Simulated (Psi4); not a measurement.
# SnH2O2 (SMILES [OH][Sn][OH]): wB97X-D/def2-TZVPPD (density fitting, core potential, sweep point 5)

Aim: the vertical electron affinity of SnH2O2 at wB97X-D/def2-TZVPPD (density fitting, core potential, sweep point 5), from 2 runs. Input form: a Python script.

Program for the calculation: Psi4 1.11.

## Step 1: The system as given

SnH2O2: 5 atoms, total charge 0, spin state singlet. SMILES: `[OH][Sn][OH]`. Geometry: relaxed at PBE0-D4/def2-TZVP. This is one conformer, not always the lowest.

Bond lengths: O1–Sn2 1.987 Å, Sn2–O3 1.966 Å, O1–H4 0.960 Å, O3–H5 0.964 Å. Angles: O1–Sn2–O3 91.9°, Sn2–O1–H4 116.9°, Sn2–O3–H5 111.9°.

## Step 2: A single-point energy at wB97X-D/def2-TZVPPD (density fitting, core potential, sweep point 5)

File calc.py:

```python
import psi4

psi4.set_memory('1600 MB')
psi4.set_num_threads(1)
psi4.core.set_output_file('h2o2sn.out', False)

molecule = psi4.geometry("""
O     -1.86005742     0.33599330    -1.15991390
Sn    -0.29045091    -1.78371249     1.51348165
O      2.95137426     0.00548021     1.20205479
H     -3.59274731    -0.01058247    -1.57111830
H      2.88598974     1.31354863    -0.06292788
units au
symmetry c1
""")

options = {'reference': 'rks', 'puream': True, 'scf_type': 'df', 'dft_radial_points': 99, 'dft_spherical_points': 590}
psi4.set_options(options)

E = psi4.energy("wb97x-d/def2-TZVPPD")
print(f'total energy {E:.8f} hartree = {E * 27.211386:.5f} eV')
```

Run with:

```bash
$ python calc.py
```

h2o2sn.out:

```text
[...]
    !!!  WARNING: ECP capability is in beta. Please check occupations closely.  !!!
[...]
  Running in c1 symmetry.
[...]
  Nuclear repulsion =  127.037901338857409
[...]
  Multiplicity = 1
[...]
  Nalpha       = 20
  Nbeta        = 20
[...]
    Number of basis functions: 170
[...]
   @DF-RKS iter   1:  -365.60095368573332   -1.50755e+00   6.87999e-03 ADIIS/DIIS
[...]
   @DF-RKS iter   9:  -366.10369122582478   -2.35714e-07   7.15763e-07 DIIS
[...]
    Orbital Energies [Eh]
    ---------------------
    Doubly Occupied:
       1A    -19.235073     2A    -19.229453     3A     -5.214077
       4A     -3.556376     5A     -3.548597     6A     -3.545061
       7A     -1.141417     8A     -1.135535     9A     -1.122650
      10A     -1.119513    11A     -1.113656    12A     -1.057937
      13A     -1.027882    14A     -0.602008    15A     -0.550787
      16A     -0.467157    17A     -0.411798    18A     -0.411134
      19A     -0.383810    20A     -0.344496
[...]
  @DF-RKS Final Energy:  -366.10369122582478
   => Energetics <=
    Nuclear Repulsion Energy =            127.0379013388574094
    One-Electron Energy =                -839.0561823973363289
    Two-Electron Energy =                 370.9689815528457189
    DFT Exchange-Correlation Energy =     -25.0535506917187583
    Empirical Dispersion Energy =          -0.0008410284727940
    VV10 Nonlocal Energy =                  0.0000000000000000
    Total Energy =                       -366.1036912258247753
[...]
 Multipole Moments:
 ------------------------------------------------------------------------------------
     Multipole            Electronic (a.u.)      Nuclear  (a.u.)        Total (a.u.)
 ------------------------------------------------------------------------------------
 L = 1.  Multiply by 2.5417464519 to convert [e a0] to [Debye]
 Dipole X            :         -7.2062195            6.3334203           -0.8727991
 Dipole Y            :        -19.1381410           18.6165279           -0.5216131
 Dipole Z            :         15.0321078          -14.9107793            0.1213286
 Magnitude           :                                                    1.0240016
[...]
```

Standard output:

```text
total energy -366.10369123 hartree = -9962.18886 eV
```

It took 20 s on 1 thread of Intel Xeon Platinum 8488C (Sapphire Rapids), shared host; peak memory 1.1 GiB.

## Step 3: The doublet anion at the same level

File run.py:

```python
import psi4

psi4.set_memory(1600000000)
psi4.set_num_threads(1)
psi4.core.set_output_file('output.dat', False)

m = psi4.geometry("""
-1 2
O     -1.86005742     0.33599330    -1.15991390
Sn    -0.29045091    -1.78371249     1.51348165
O      2.95137426     0.00548021     1.20205479
H     -3.59274731    -0.01058247    -1.57111830
H      2.88598974     1.31354863    -0.06292788
units bohr
symmetry c1
""")

psi4.set_options({
    'basis': 'def2-TZVPPD',
    'reference': 'uks',
    'puream': True,
    'scf_type': 'df',
    'dft_radial_points': 99,
    'dft_spherical_points': 590,
    'maxiter': 100,
})

result, w = psi4.energy("wb97x-d", return_wfn=True)
print(f'total energy {result:.8f} hartree = {result * 27.211386:.5f} eV')
for k, v in sorted(psi4.core.scalar_variables().items()):
    print(f'{k:45s} {v:18.10f}')
```

Run with:

```bash
$ python run.py
```

output.dat:

```text
[...]
    !!!  WARNING: ECP capability is in beta. Please check occupations closely.  !!!
[...]
  Running in c1 symmetry.
[...]
  Nuclear repulsion =  127.037901338857409
[...]
  Multiplicity = 2
[...]
  Nalpha       = 21
  Nbeta        = 20
[...]
    Number of basis functions: 170
[...]
   @DF-UKS iter   1:  -365.45199263369125   -1.35859e+00   7.43144e-03 DIIS/ADIIS
[...]
   @DF-UKS iter  10:  -366.11037921086466   -4.13889e-07   7.31889e-07 DIIS
[...]
   @S^2 Observed:                7.531526120E-01
[...]
    Orbital Energies [Eh]
    ---------------------
    Alpha Occupied:
       1A    -19.038494     2A    -19.032418     3A     -4.977699
       4A     -3.315166     5A     -3.314089     6A     -3.311883
       7A     -0.921865     8A     -0.907128     9A     -0.883968
      10A     -0.883364    11A     -0.881031    12A     -0.853259
      13A     -0.826622    14A     -0.403155    15A     -0.359472
      16A     -0.273250    17A     -0.223627    18A     -0.220679
      19A     -0.199271    20A     -0.144135    21A      0.001254
    Alpha Virtual:
      22A      0.176864    23A      0.192067    24A      0.209551
      25A      0.235088    26A      0.245358    27A      0.250016
[...]
  @DF-UKS Final Energy:  -366.11037921086466
   => Energetics <=
    Nuclear Repulsion Energy =            127.0379013388574094
    One-Electron Energy =                -847.5987151544547942
    Two-Electron Energy =                 379.5976458496908776
    DFT Exchange-Correlation Energy =     -25.1463702164853835
    Empirical Dispersion Energy =          -0.0008410284727940
    VV10 Nonlocal Energy =                  0.0000000000000000
    Total Energy =                       -366.1103792108646644
[...]
 Multipole Moments:
 ------------------------------------------------------------------------------------
     Multipole            Electronic (a.u.)      Nuclear  (a.u.)        Total (a.u.)
 ------------------------------------------------------------------------------------
 L = 1.  Multiply by 2.5417464519 to convert [e a0] to [Debye]
 Dipole X            :         -6.8969106            6.3334203           -0.5634903
 Dipole Y            :        -18.6104968           18.6165279            0.0060310
 Dipole Z            :         14.6648604          -14.9107793           -0.2459188
 Magnitude           :                                                    0.6148445
[...]
```

Standard output:

```text
total energy -366.11037921 hartree = -9962.37085 eV
CURRENT ENERGY                                   -366.1103792109
CURRENT REFERENCE ENERGY                         -366.1103792109
DD SOLVATION ENERGY                                 0.0000000000
DFT FUNCTIONAL TOTAL ENERGY                      -366.1095381824
DFT TOTAL ENERGY                                 -366.1103792109
DFT VV10 ENERGY                                     0.0000000000
DFT XC ENERGY                                     -25.1463702165
DISPERSION CORRECTION ENERGY                       -0.0008410285
GRID ELECTRONS ALPHA                               20.9999985064
GRID ELECTRONS BETA                                19.9999985978
GRID ELECTRONS TOTAL                               40.9999971042
NUCLEAR REPULSION ENERGY                          127.0379013389
ONE-ELECTRON ENERGY                              -847.5987151545
PCM POLARIZATION ENERGY                             0.0000000000
PE ENERGY                                           0.0000000000
SCF ITERATION ENERGY                             -366.1103792109
SCF ITERATIONS                                     10.0000000000
SCF TOTAL ENERGY                                 -366.1103792109
TWO-ELECTRON ENERGY                               379.5976458497
WB97X-D DISPERSION CORRECTION ENERGY               -0.0008410285
XC GRID RADIAL POINTS                              99.0000000000
XC GRID SPHERICAL POINTS                          590.0000000000
XC GRID TOTAL POINTS                           282030.0000000000
```

Wall time 40 s (1 thread of Intel Xeon Platinum 8488C (Sapphire Rapids), shared host); peak memory 1.1 GiB.

## Step 4: Summary of results

Level: wB97X-D/def2-TZVPPD (density fitting, core potential, sweep point 5).

```
                                         quantity          value
                     singlet SnH2O2: total energy  -366.10369 Eh
                    singlet SnH2O2: dipole moment         2.60 D
                      singlet SnH2O2: HOMO energy       -9.37 eV
                      singlet SnH2O2: LUMO energy       -0.46 eV
                    singlet SnH2O2: HOMO–LUMO gap        8.92 eV
                singlet SnH2O2: dispersion energy   -2.21 kJ/mol
                      doublet anion: total energy  -366.11038 Eh
doublet anion: HOMO energy (highest over α and β)        0.03 eV
 doublet anion: LUMO energy (lowest over α and β)        4.80 eV
                 doublet anion: dispersion energy   -2.21 kJ/mol
                              doublet anion: ⟨S²⟩          0.753
vertical electron affinity (to the doublet anion)       0.182 eV
```

In words: At fixed nuclei the extra electron is bound by 0.18 eV (17.6 kJ/mol). The HOMO (doublet anion) lies at positive energy, 0.03 eV; only total energies tell whether the electron is bound.
